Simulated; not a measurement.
# Al2C3: what a guessed cell relaxes into, part 3 of 3

Aim: relax a trial structure of Al2C3 and see where it ends.

DFT PBE, scalar-relativistic, plane waves, PAW. Earlier steps stand in the parts before.

## Step 6: Relaxation on the finer mesh

The end of the coarse run is made exact in the group found at a tolerance of 0.06 Å and reduced to its primitive cell.

Input file input.yaml:

```yaml
crystal:
  lattice:
    - [4.2101658104, 0.0, 0.0]
    - [-2.1050829052, 3.646110546, 0.0]
    - [0.0, 0.0, 3.9230765173]
  atoms:
    - { symbol: Al, position: [0.3333333333, 0.6666666667, 0.2699115363] }
    - { symbol: Al, position: [0.6666666667, 0.3333333333, 0.7300884637] }
    - { symbol: C, position: [0.2012123093, 0.2012123093, 0.0] }
    - { symbol: C, position: [0.7987876907, 0.0, 0.0] }
    - { symbol: C, position: [0.0, 0.7987876907, 0.0] }
basis:
  ecutwfc: 420
kpoints:
  mp_grid: { grid: [12, 12, 10] }
hamiltonian:
  xc: pbe
scf:
  occupations: { method: gaussian, width: 0.1 }
output:
  forces: true
  stress: true
  eigenvalues: true
relax:
  adjacent_minimum: "off"
  f_tol: 0.01
  max_steps: 80
  cell: { stress_tol: 0.05 }
```

Launch:

```
$ dft run input.yaml --threads 1 --pin off --max-ram 2560MiB --backend cpu --events-out ev --progress --plain --runs-dir out
```

Output:

```text
Warning: RAYON_NUM_THREADS=1 ignored (pool sized by the plan → 1); use --threads N
Engine: dft, x86_64-unknown-linux-gnu
Pseudopotentials: kind: paw
Pseudopotential: Al, paw, valence charge 3, recommended cutoff 420 eV (normal), Al.paw
Pseudopotential: C, paw, valence charge 4, recommended cutoff 420 eV (normal), C.paw
Functional definition: PBE
  parameter kappa = 0.804
  parameter beta = 0.06672455060314922
  exchange = pbe_x(kappa = kappa, mu = beta*pi^2/3)
  correlation = pbe_c(beta = beta)
Crystal: 5 atoms, lattice volume = 60.222 Å³
Basis set: ecut = 420 eV, 1171 PW (Γ), exchange–correlation on 60×60×54 points (8 copies of the dense FFT grid, shifted against one another)
Bands: 14, of which v1, the nominal top of the filled ones, is band 9 counted from 1 (8 counted from 0)
Symmetry: 6 space group operations
Space group: P321 (ITA 150), of the structure as read, at distance tolerance 3.9e-5 Å
k-points: 162 of 1440 (time reversal used)
Non-local potential: Al, projectors of the file, l = 0: 2, l = 1: 2, l = 2: 1
Non-local potential: C, projectors of the file, l = 0: 2, l = 1: 2, l = 2: 1
PAW form: soft (Blöchl's): semilocal exchange-correlation on the pseudo side does not see the compensation charge
PAW one-centre angular grid: Al, 110 points (default); XC on 64 Gauss nodes
PAW one-centre angular grid: C, 110 points (default); XC on 64 Gauss nodes
Initial density: superposition of atomic densities (neutral atoms: chi_scale 0, normalization atom), corrected by the library's trained network
Initial wavefunctions: pseudopotential atomic-orbital guess
Functional: x = pbe(κ = 0.804, μ = 0.2195149727645171), c = pbe(β = 0.06672455060314922)
SCF iter   1: F=—  HF=-1823.449658 eV  |F-HF|=—  |Δ(HF+E_count)|=         —  Δρ=7.62e-3  dr2=4.46e-2  ethr=1.77e-3  ⟨swp⟩=5.6  Hψ=14035  notcnv=0
preconditioner: auto → none  [metal: Δε(μ)=0.025 eV  Ē_g=10.563 eV  σ=0.100 eV  W_gap=0.14  n_scr=8 (ndim 8)  ℏωp=20.3 eV  f_vac=0.000  D(μ)=1.68/eV (n_scr^D=8)  sad-step TF]
SCF iter   2: F=—  HF=-1823.444824 eV  |F-HF|=—  |Δ(HF+E_count)|=   4.83e-3  Δρ=4.77e-3  dr2=1.96e-2  ethr=2.48e-4  ⟨swp⟩=1.0  Hψ=3564  notcnv=0
SCF iter   3: F=—  HF=-1823.440385 eV  |F-HF|=—  |Δ(HF+E_count)|=   4.44e-3  Δρ=5.17e-4  dr2=1.43e-4  ethr=1.09e-4  ⟨swp⟩=2.7  Hψ=3655  notcnv=0
SCF iter   4: F=—  HF=-1823.440373 eV  |F-HF|=—  |Δ(HF+E_count)|=   1.19e-5  Δρ=1.45e-4  dr2=7.31e-6  ethr=7.97e-7  ⟨swp⟩=2.1  Hψ=3523  notcnv=0
SCF iter   5: F=—  HF=-1823.440428 eV  |F-HF|=—  |Δ(HF+E_count)|=   5.42e-5  Δρ=2.27e-5  dr2=2.19e-7  ethr=4.06e-8  ⟨swp⟩=2.5  Hψ=3685  notcnv=0
SCF iter   6: F=-1823.440428 eV  HF=-1823.440428 eV  |F-HF|=2.18e-9  |Δ(HF+E_count)|=   1.18e-7  Δρ=4.95e-6  dr2=7.55e-9  ethr=5.56e-10  ⟨swp⟩=7.0  Hψ=11535  notcnv=0
SCF 1 converged in 6 iterations: F = -1823.440428 eV  dr2 = 7.55e-9
relax step   1: F+E_penalty+E_count = -1823.44042773 eV  Δ(F+E_penalty+E_count) = +0.000e0 eV  max|allowed force component| = 3.426e-2 eV/Å  Δτ_max = 0.0000 Å  P = -0.042 GPa  Ω = 60.222 Å³  (6 SCF iters, dr2 threshold 1.00e-7 eV, accepted)
Crystal: 5 atoms, lattice volume = 60.396 Å³
Initial density: handed on by an earlier stage of this run
Initial wavefunctions: those handed on with the density
iter 1 solved again at ethr=8.72e-7 eV; its pass at ethr=3.10e-3 eV (dr2=1.57e-4 eV) is discarded
SCF iter   1: F=—  HF=-1823.440685 eV  |F-HF|=—  |Δ(HF+E_count)|=         —  Δρ=5.31e-4  dr2=1.60e-4  ethr=8.72e-7  ⟨swp⟩=2.0  Hψ=15644  notcnv=0
preconditioner: auto → none  [metal: Δε(μ)=0.013 eV  Ē_g=10.609 eV  σ=0.100 eV  W_gap=0.07  n_scr=8 (ndim 8)  ℏωp=20.3 eV  f_vac=0.000  D(μ)=1.70/eV (n_scr^D=8)]
SCF iter   2: F=—  HF=-1823.440725 eV  |F-HF|=—  |Δ(HF+E_count)|=   3.93e-5  Δρ=1.81e-4  dr2=9.59e-6  ethr=8.72e-7  ⟨swp⟩=2.3  Hψ=3280  notcnv=0
SCF iter   3: F=—  HF=-1823.440729 eV  |F-HF|=—  |Δ(HF+E_count)|=   3.77e-6  Δρ=5.95e-5  dr2=1.03e-6  ethr=5.33e-8  ⟨swp⟩=2.0  Hψ=2986  notcnv=0
iter 4 did not close the SCF: its close was put off for the readings that it lacked (scf_convergence_deferred on its scf_iter line)
SCF iter   4: F=-1823.440729 eV  HF=-1823.440729 eV  |F-HF|=8.04e-10  |Δ(HF+E_count)|=   7.66e-7  Δρ=4.69e-6  dr2=1.26e-8  ethr=5.72e-9  ⟨swp⟩=2.5  Hψ=3585  notcnv=0
iter 5 did not close the SCF: its close was put off for the readings that it lacked (scf_convergence_deferred on its scf_iter line)
SCF iter   5: F=-1823.440729 eV  HF=-1823.440729 eV  |F-HF|=5.57e-10  |Δ(HF+E_count)|=   2.61e-9  Δρ=1.15e-6  dr2=4.30e-10  ethr=6.99e-11  ⟨swp⟩=2.1  Hψ=3621  notcnv=0
SCF iter   6: F=-1823.440729 eV  HF=-1823.440729 eV  |F-HF|=1.73e-11  |Δ(HF+E_count)|=  6.83e-10  Δρ=1.34e-7  dr2=8.06e-12  ethr=2.39e-12  ⟨swp⟩=1.0  Hψ=6570  notcnv=0
SCF 2 converged in 6 iterations: F = -1823.440729 eV  dr2 = 8.06e-12
relax step   2: F+E_penalty+E_count = -1823.44072931 eV  Δ(F+E_penalty+E_count) = -3.016e-4 eV  max|allowed force component| = 5.009e-2 eV/Å  Δτ_max = 0.0010 Å  P = +0.006 GPa  Ω = 60.396 Å³  energy of the carried Pulay correction = -2.979e-4 eV  (6 SCF iters, dr2 threshold 4.14e-7 eV, accepted)
Crystal: 5 atoms, lattice volume = 60.572 Å³
iter 1 solved again at ethr=4.38e-7 eV; its pass at ethr=3.10e-3 eV (dr2=7.88e-5 eV) is discarded
SCF iter   1: F=—  HF=-1823.440490 eV  |F-HF|=—  |Δ(HF+E_count)|=         —  Δρ=3.41e-4  dr2=7.75e-5  ethr=4.38e-7  ⟨swp⟩=2.0  Hψ=15288  notcnv=0
preconditioner: auto → none  [metal: Δε(μ)=0.019 eV  Ē_g=10.608 eV  σ=0.100 eV  W_gap=0.10  n_scr=8 (ndim 8)  ℏωp=20.2 eV  f_vac=0.000  D(μ)=1.73/eV (n_scr^D=8)]
SCF iter   2: F=—  HF=-1823.440541 eV  |F-HF|=—  |Δ(HF+E_count)|=   5.04e-5  Δρ=1.10e-4  dr2=4.31e-6  ethr=4.31e-7  ⟨swp⟩=2.1  Hψ=3493  notcnv=0
SCF iter   3: F=—  HF=-1823.440542 eV  |F-HF|=—  |Δ(HF+E_count)|=   1.21e-6  Δρ=3.91e-5  dr2=5.40e-7  ethr=2.39e-8  ⟨swp⟩=1.3  Hψ=2362  notcnv=0
iter 4 did not close the SCF: its close was put off for the readings that it lacked (scf_convergence_deferred on its scf_iter line)
SCF iter   4: F=-1823.440542 eV  HF=-1823.440542 eV  |F-HF|=2.10e-9  |Δ(HF+E_count)|=   3.20e-7  Δρ=2.66e-6  dr2=2.73e-9  ethr=3.00e-9  ⟨swp⟩=2.7  Hψ=3586  notcnv=0
iter 5 did not close the SCF: its close was put off for the readings that it lacked (scf_convergence_deferred on its scf_iter line)
SCF iter   5: F=-1823.440542 eV  HF=-1823.440542 eV  |F-HF|=1.18e-11  |Δ(HF+E_count)|=   2.57e-9  Δρ=3.43e-7  dr2=7.93e-11  ethr=1.52e-11  ⟨swp⟩=2.0  Hψ=3707  notcnv=0
SCF iter   6: F=-1823.440542 eV  HF=-1823.440542 eV  |F-HF|=2.27e-12  |Δ(HF+E_count)|=  4.00e-11  Δρ=8.21e-8  dr2=5.25e-12  ethr=1.00e-12  ⟨swp⟩=1.0  Hψ=6790  notcnv=0
SCF 3 converged in 6 iterations: F = -1823.440542 eV  dr2 = 5.25e-12
relax step   3: F+E_penalty+E_count = -1823.44054222 eV  Δ(F+E_penalty+E_count) = +1.871e-4 eV  max|allowed force component| = 1.338e-2 eV/Å  Δτ_max = 0.0025 Å  P = -0.004 GPa  Ω = 60.572 Å³  energy of the carried Pulay correction = -5.980e-4 eV  (6 SCF iters, dr2 threshold 1.57e-7 eV, accepted)
Crystal: 5 atoms, lattice volume = 60.547 Å³
iter 1 solved again at ethr=2.02e-8 eV; its pass at ethr=3.10e-3 eV (dr2=3.64e-6 eV) is discarded
SCF iter   1: F=—  HF=-1823.440529 eV  |F-HF|=—  |Δ(HF+E_count)|=         —  Δρ=7.69e-5  dr2=3.88e-6  ethr=2.02e-8  ⟨swp⟩=2.5  Hψ=14937  notcnv=0
preconditioner: auto → none  [metal: Δε(μ)=0.019 eV  Ē_g=10.611 eV  σ=0.100 eV  W_gap=0.11  n_scr=8 (ndim 8)  ℏωp=20.2 eV  f_vac=0.000  D(μ)=1.72/eV (n_scr^D=8)]
SCF iter   2: F=—  HF=-1823.440592 eV  |F-HF|=—  |Δ(HF+E_count)|=   6.25e-5  Δρ=2.60e-5  dr2=3.19e-7  ethr=2.02e-8  ⟨swp⟩=2.9  Hψ=4106  notcnv=0
iter 3 did not close the SCF: its close was put off for the readings that it lacked (scf_convergence_deferred on its scf_iter line)
SCF iter   3: F=-1823.440592 eV  HF=-1823.440592 eV  |F-HF|=2.40e-9  |Δ(HF+E_count)|=   6.38e-8  Δρ=4.78e-6  dr2=8.90e-9  ethr=1.77e-9  ⟨swp⟩=2.7  Hψ=3718  notcnv=0
iter 4 did not close the SCF: its close was put off for the readings that it lacked (scf_convergence_deferred on its scf_iter line)
SCF iter   4: F=-1823.440592 eV  HF=-1823.440592 eV  |F-HF|=2.61e-10  |Δ(HF+E_count)|=   3.31e-9  Δρ=9.39e-7  dr2=3.25e-10  ethr=4.94e-11  ⟨swp⟩=2.8  Hψ=3796  notcnv=0
iter 5 did not close the SCF: its close was put off for the readings that it lacked (scf_convergence_deferred on its scf_iter line)
SCF iter   5: F=-1823.440592 eV  HF=-1823.440592 eV  |F-HF|=1.05e-11  |Δ(HF+E_count)|=  3.24e-10  Δρ=1.90e-7  dr2=3.06e-11  ethr=1.80e-12  ⟨swp⟩=2.5  Hψ=3571  notcnv=0
SCF iter   6: F=-1823.440592 eV  HF=-1823.440592 eV  |F-HF|=1.36e-12  |Δ(HF+E_count)|=  4.55e-13  Δρ=3.00e-8  dr2=3.50e-13  ethr=1.00e-12  ⟨swp⟩=1.1  Hψ=5210  notcnv=0
SCF 4 converged in 6 iterations: F = -1823.440592 eV  dr2 = 3.50e-13
relax step   4: F+E_penalty+E_count = -1823.44059179 eV  Δ(F+E_penalty+E_count) = -4.957e-5 eV  max|allowed force component| = 2.106e-3 eV/Å  Δτ_max = 0.0007 Å  P = +0.025 GPa  Ω = 60.547 Å³  energy of the carried Pulay correction = -5.554e-4 eV  (6 SCF iters, dr2 threshold 1.12e-8 eV, accepted)
Initial wavefunctions: pseudopotential atomic-orbital guess (no wavefunctions were taken with the density)
iter 1 solved again at ethr=2.64e-8 eV; its pass at ethr=3.10e-3 eV (dr2=4.75e-6 eV) is discarded
SCF iter   1: F=—  HF=-1823.441201 eV  |F-HF|=—  |Δ(HF+E_count)|=         —  Δρ=3.51e-5  dr2=1.12e-7  ethr=2.64e-8  ⟨swp⟩=3.4  Hψ=20842  notcnv=0
SCF iter   2: F=—  HF=-1823.441265 eV  |F-HF|=—  |Δ(HF+E_count)|=   6.41e-5  Δρ=1.77e-5  dr2=2.26e-8  ethr=6.24e-10  ⟨swp⟩=2.3  Hψ=3668  notcnv=0
SCF iter   3: F=—  HF=-1823.441265 eV  |F-HF|=—  |Δ(HF+E_count)|=   1.87e-7  Δρ=3.00e-6  dr2=2.15e-9  ethr=1.26e-10  ⟨swp⟩=2.0  Hψ=3738  notcnv=0
SCF iter   4: F=—  HF=-1823.441265 eV  |F-HF|=—  |Δ(HF+E_count)|=   5.00e-9  Δρ=5.29e-7  dr2=6.63e-11  ethr=1.20e-11  ⟨swp⟩=2.3  Hψ=3398  notcnv=0
iter 5 did not close the SCF: its close was put off for the readings that it lacked (scf_convergence_deferred on its scf_iter line)
SCF iter   5: F=-1823.441265 eV  HF=-1823.441265 eV  |F-HF|=9.09e-13  |Δ(HF+E_count)|=  1.20e-10  Δρ=5.82e-8  dr2=1.23e-12  ethr=1.00e-12  ⟨swp⟩=2.4  Hψ=3800  notcnv=0
SCF iter   6: F=-1823.441265 eV  HF=-1823.441265 eV  |F-HF|=2.27e-13  |Δ(HF+E_count)|=  2.27e-13  Δρ=1.32e-8  dr2=6.34e-14  ethr=1.00e-12  ⟨swp⟩=2.0  Hψ=6620  notcnv=0
SCF 5 converged in 6 iterations: F = -1823.441265 eV  dr2 = 6.34e-14
relax step   5: F+E_penalty+E_count = -1823.44126548 eV  Δ(F+E_penalty+E_count) = -6.737e-4 eV  max|allowed force component| = 1.975e-3 eV/Å  Δτ_max = 0.0000 Å  P = +0.040 GPa  Ω = 60.547 Å³  stress off target by 6.90e-2 GPa  SCF on the basis re-selected at this cell (its energy is not comparable with the rows above)  (6 SCF iters)
basis re-selected at this cell: Δ(F+E_penalty+E_count) = -6.737e-4 eV, ΔP = +0.015 GPa vs the last step (what re-selecting the basis moved, of the pressure what is left beyond the Pulay correction that the steps carried, after the strain that the cell walked since its last selection, with what the two solves' SCF thresholds leave and, on support functions, any second-order correction that the steps lacked; it is no measure of the basis error at this ecutwfc). This SCF's stress stands 6.90e-2 GPa from its target on what of the cell is left free (relax.cell.stress_tol is 5.00e-2 GPa) and its largest allowed force component is 1.98e-3 eV/Å (relax.f_tol is 1.00e-2 eV/Å): not within both, so this SCF does not close the relaxation
Crystal: 5 atoms, lattice volume = 60.626 Å³
iter 1 solved again at ethr=1.11e-7 eV; its pass at ethr=3.10e-3 eV (dr2=1.99e-5 eV) is discarded
SCF iter   1: F=—  HF=-1823.441076 eV  |F-HF|=—  |Δ(HF+E_count)|=         —  Δρ=1.47e-4  dr2=1.94e-5  ethr=1.11e-7  ⟨swp⟩=2.6  Hψ=15208  notcnv=0
preconditioner: auto → none  [metal: Δε(μ)=0.016 eV  Ē_g=10.607 eV  σ=0.100 eV  W_gap=0.09  n_scr=8 (ndim 8)  ℏωp=20.2 eV  f_vac=0.000  D(μ)=1.74/eV (n_scr^D=8)]
SCF iter   2: F=—  HF=-1823.441138 eV  |F-HF|=—  |Δ(HF+E_count)|=   6.27e-5  Δρ=4.18e-5  dr2=7.82e-7  ethr=1.08e-7  ⟨swp⟩=2.3  Hψ=3301  notcnv=0
SCF iter   3: F=—  HF=-1823.441138 eV  |F-HF|=—  |Δ(HF+E_count)|=   5.24e-7  Δρ=1.61e-5  dr2=1.06e-7  ethr=4.35e-9  ⟨swp⟩=2.0  Hψ=3201  notcnv=0
iter 4 did not close the SCF: its close was put off for the readings that it lacked (scf_convergence_deferred on its scf_iter line)
SCF iter   4: F=-1823.441138 eV  HF=-1823.441138 eV  |F-HF|=7.00e-11  |Δ(HF+E_count)|=   6.41e-8  Δρ=1.31e-6  dr2=9.95e-10  ethr=5.89e-10  ⟨swp⟩=2.7  Hψ=3700  notcnv=0
iter 5 did not close the SCF: its close was put off for the readings that it lacked (scf_convergence_deferred on its scf_iter line)
SCF iter   5: F=-1823.441138 eV  HF=-1823.441138 eV  |F-HF|=6.41e-11  |Δ(HF+E_count)|=  1.73e-10  Δρ=3.68e-7  dr2=4.54e-11  ethr=5.53e-12  ⟨swp⟩=2.1  Hψ=3635  notcnv=0
SCF iter   6: F=-1823.441138 eV  HF=-1823.441138 eV  |F-HF|=4.55e-13  |Δ(HF+E_count)|=  7.82e-11  Δρ=3.39e-8  dr2=6.24e-13  ethr=1.00e-12  ⟨swp⟩=1.4  Hψ=5874  notcnv=0
SCF 6 converged in 6 iterations: F = -1823.441138 eV  dr2 = 6.24e-13
relax step   6: F+E_penalty+E_count = -1823.44113781 eV  Δ(F+E_penalty+E_count) = +1.277e-4 eV  max|allowed force component| = 9.770e-5 eV/Å  Δτ_max = 0.0010 Å  P = +0.001 GPa  Ω = 60.626 Å³  energy of the carried Pulay correction = -1.441e-4 eV  (6 SCF iters, dr2 threshold 1.19e-8 eV, accepted)
iter 1 solved again at ethr=2.75e-8 eV; its pass at ethr=3.10e-3 eV (dr2=4.95e-6 eV) is discarded
SCF iter   1: F=—  HF=-1823.441224 eV  |F-HF|=—  |Δ(HF+E_count)|=         —  Δρ=6.95e-6  dr2=6.06e-9  ethr=2.75e-8  ⟨swp⟩=3.4  Hψ=20814  notcnv=0
preconditioner: auto → none  [metal: Δε(μ)=0.015 eV  Ē_g=10.608 eV  σ=0.100 eV  W_gap=0.08  n_scr=8 (ndim 8)  ℏωp=20.2 eV  f_vac=0.000  D(μ)=1.73/eV (n_scr^D=8)]
SCF iter   2: F=—  HF=-1823.441289 eV  |F-HF|=—  |Δ(HF+E_count)|=   6.52e-5  Δρ=3.46e-6  dr2=1.49e-9  ethr=3.37e-11  ⟨swp⟩=3.1  Hψ=4392  notcnv=0
SCF iter   3: F=—  HF=-1823.441289 eV  |F-HF|=—  |Δ(HF+E_count)|=   4.03e-9  Δρ=1.64e-6  dr2=2.22e-10  ethr=8.28e-12  ⟨swp⟩=2.5  Hψ=3801  notcnv=0
iter 4 did not close the SCF: its close was put off for the readings that it lacked (scf_convergence_deferred on its scf_iter line)
SCF iter   4: F=-1823.441289 eV  HF=-1823.441289 eV  |F-HF|=4.82e-11  |Δ(HF+E_count)|=   1.36e-9  Δρ=3.07e-7  dr2=7.87e-12  ethr=1.23e-12  ⟨swp⟩=2.0  Hψ=3738  notcnv=0
iter 5 did not close the SCF: its close was put off for the readings that it lacked (scf_convergence_deferred on its scf_iter line)
SCF iter   5: F=-1823.441289 eV  HF=-1823.441289 eV  |F-HF|=1.36e-12  |Δ(HF+E_count)|=  4.82e-11  Δρ=6.10e-8  dr2=1.20e-12  ethr=1.00e-12  ⟨swp⟩=1.0  Hψ=2268  notcnv=0
iter 6 did not close the SCF: its close was put off for the readings that it lacked (scf_convergence_deferred on its scf_iter line)
SCF iter   6: F=-1823.441289 eV  HF=-1823.441289 eV  |F-HF|=4.55e-13  |Δ(HF+E_count)|=  1.36e-12  Δρ=1.68e-8  dr2=1.63e-13  ethr=1.00e-12  ⟨swp⟩=1.0  Hψ=2268  notcnv=0
iter 7 did not close the SCF: its close was put off for the readings that it lacked (scf_convergence_deferred on its scf_iter line)
SCF iter   7: F=-1823.441289 eV  HF=-1823.441289 eV  |F-HF|=4.55e-13  |Δ(HF+E_count)|=  2.27e-13  Δρ=7.07e-9  dr2=2.47e-14  ethr=1.00e-12  ⟨swp⟩=1.0  Hψ=2268  notcnv=0
SCF iter   8: F=-1823.441289 eV  HF=-1823.441289 eV  |F-HF|=2.27e-13  |Δ(HF+E_count)|=  4.55e-13  Δρ=8.22e-10  dr2=3.25e-16  ethr=1.00e-12  ⟨swp⟩=2.0  Hψ=5880  notcnv=0
SCF 7 converged in 8 iterations: F = -1823.441289 eV  dr2 = 3.25e-16
relax step   7: F+E_penalty+E_count = -1823.44128924 eV  Δ(F+E_penalty+E_count) = -1.514e-4 eV  max|allowed force component| = 9.026e-5 eV/Å  Δτ_max = 0.0000 Å  P = +0.003 GPa  Ω = 60.626 Å³  stress off target by 7.43e-3 GPa  SCF on the basis re-selected at this cell (its energy is not comparable with the rows above)  (8 SCF iters)
basis re-selected at this cell: Δ(F+E_penalty+E_count) = -1.514e-4 eV, ΔP = +0.002 GPa vs the last step (what re-selecting the basis moved, of the pressure what is left beyond the Pulay correction that the steps carried, after the strain that the cell walked since its last selection, with what the two solves' SCF thresholds leave and, on support functions, any second-order correction that the steps lacked; it is no measure of the basis error at this ecutwfc). This SCF's stress stands 7.43e-3 GPa from its target on what of the cell is left free (relax.cell.stress_tol is 5.00e-2 GPa) and its largest allowed force component is 9.03e-5 eV/Å (relax.f_tol is 1.00e-2 eV/Å): within both
SCF converged after 8 iterations
Free energy (F): -1823.441289 eV
Harris-Foulkes:  -1823.441289 eV  (|F-HF|=2.27e-13)
Internal energy: -1823.432614 eV  (E = F + TS)
E sigma→0 (E₀):  -1823.436952 eV
Entropy (-TS):   -0.008675 eV (-1.735 meV/atom)
Fermi energy:    7.600707 eV
--- Per-component energies (eV) ---
  E_band       = 3.780650
  E_kinetic    = 312.521848
  E_local      = -495.506109  (includes V_loc(G=0)·N_el)
  E_nonlocal   = 102.035563
  E_hartree    = 172.765315
  E_xc         = -222.333528
  E_vxc        = -234.804059  (∫ρ·V_xc dr)
  E_paw        = -1231.324350  (= ΣΔE_a)
  E_vpaw       = -25.997239  (= ΣTr[D̂ρ^β])
  E_aug_tail   = 0.000016  (compensation charges beyond the density's cutoff)
  E_ewald      = -461.591369
  E_smearing   = -0.008675  (= −TS)
  E_closure    = -0.000000  (closes the sum)
  Σ components = -1823.441289   (vs F -1823.441289, Δ=0.00e0)
--- Forces (eV/Å), atoms counted from 1 ---
  atom   1  Al    -0.00000000    -0.00000000    -0.00009026
  atom   2  Al    -0.00000000     0.00000000     0.00009026
  atom   3  C      0.00001571     0.00002722    -0.00000000
  atom   4  C     -0.00003143    -0.00000000     0.00000000
  atom   5  C      0.00001571    -0.00002722    -0.00000000
  max |Σ_I F_I| component: 7.12e-16 eV/Å
--- Stress (GPa, compression-positive) ---
        0.000348      -0.000000       0.000000
       -0.000000       0.000348      -0.000000
        0.000000      -0.000000       0.007435
  P = ⅓ Tr σ = 0.0027 GPa (0.027 kbar)
--- Band table (eV; the first three rows and the last of 162) ---
  k-point 0: bands = ["-11.4085", "-2.1767", "-1.2490", "-1.2490", "0.8653", "2.4745", "2.4745", "4.9882", "7.4686", "8.5696", "8.5696", "12.5249", "12.5249", "13.8724"]
  k-point 1: bands = ["-11.3979", "-2.1471", "-1.2383", "-1.2334", "0.6428", "2.4918", "2.5065", "5.1977", "7.5229", "8.3925", "8.4477", "12.1936", "12.3500", "13.7994"]
  k-point 2: bands = ["-11.3700", "-2.0576", "-1.2049", "-1.1968", "0.1308", "2.5528", "2.5785", "5.6377", "7.6768", "8.0192", "8.1054", "11.6307", "11.8364", "13.4833"]
  k-point 161: bands = ["-10.9949", "-3.2797", "-3.2797", "0.5785", "2.0959", "2.8387", "2.8387", "3.9943", "3.9943", "10.7491", "10.7491", "10.8308", "13.5344", "13.5344"]
--- Relaxed structure (5 steps of the walk, 5 accepted, 2 SCFs on fresh bases) ---
  F+E_penalty+E_count = -1823.44128924 eV   max|allowed force component| = 9.026e-5 eV/Å   (the final SCF, on the basis selected at the relaxed cell)
  cell:  # Å, volume = 60.6260 Å³
    - [4.203784656415668, -4.826858127854382e-34, 2.5709004639327487e-18]
    - [-2.101892328207834, 3.640584304495207, -1.2854502319663744e-18]
    - [2.395591929749761e-18, 0.0, 3.961388904087088]
  atoms:
    - { symbol: Al, position: [0.33333333333333326, 0.6666666666666666, 0.26895259019665596] }
    - { symbol: Al, position: [0.6666666666666667, 0.33333333333333326, 0.731047409803344] }
    - { symbol: C, position: [0.2012516827945831, 0.20125168279458314, 2.3672965986823852e-20] }
    - { symbol: C, position: [0.7987483172054168, -2.9968167124389894e-21, 1.8981737203604922e-20] }
    - { symbol: C, position: [1.3421286727908008e-37, 0.7987483172054168, 2.3672965986823407e-20] }
```

Wall time 2.9 min (1 thread of Intel Xeon at 2.70GHz, shared host); peak memory 0.48 GiB.

The steps of the relaxation:

| step | E - E(step 1) (eV/cell) | largest force component (eV/Å) | pressure (GPa) | volume (Å³) |
| --- | --- | --- | --- | --- |
| 1 | 0.0000 | 0.0343 | -0.04 | 60.22 |
| 2 | -0.0003 | 0.0501 | 0.01 | 60.40 |
| 3 | -0.0001 | 0.0134 | 0.00 | 60.57 |
| 4 | -0.0002 | 0.0021 | 0.02 | 60.55 |
| 5 | -0.0008 | 0.0020 | 0.04 | 60.55 |
| 6 | -0.0007 | 0.0001 | 0.00 | 60.63 |
| 7 | -0.0009 | 0.0001 | 0.00 | 60.63 |

Step 1 is the start. Steps 5, 7 each repeat the geometry before them on a plane-wave basis chosen anew, so the energy can jump there without any move.

|  | before | after | change |
| --- | --- | --- | --- |
| a (Å) | 4.210 | 4.204 | -0.2 % |
| b (Å) | 4.210 | 4.204 | -0.2 % |
| c (Å) | 3.923 | 3.961 | +1.0 % |
| volume (Å³/atom) | 12.04 | 12.13 | +0.7 % |
| shortest distance (Å) | 1.467 | 1.465 | -0.1 % |
| space group (0.01 Å) | P321 | P321 | same |

Forces and stress were held to the start's 6 operations: a distortion of lower symmetry was not tested.

## Step 7: Results

What follows sums up all 3 parts. Changes of volume or cell count from the first structure of part 1.

| quantity | value |
| --- | --- |
| symmetry at the end (tolerance 0.05 Å) | space group P321 (No. 150) |
| conventional cell | a = 4.204 Å, b = 4.204 Å, c = 3.961 Å, α = 90.00°, β = 90.00°, γ = 120.00° |
| volume | 12.13 Å³/atom |
| energy over the elements | +0.88 eV/atom |
| gap on the mesh | none (metal) |

**Reading.** The space group P321 (No. 150) is kept, and the volume per atom shrinks by 5.2 % from the first guess. With a positive formation energy it can't be a ground state. No finished test with a distortion of lower symmetry is shown, so the end may be a saddle point. Other magnetic orders were not searched.
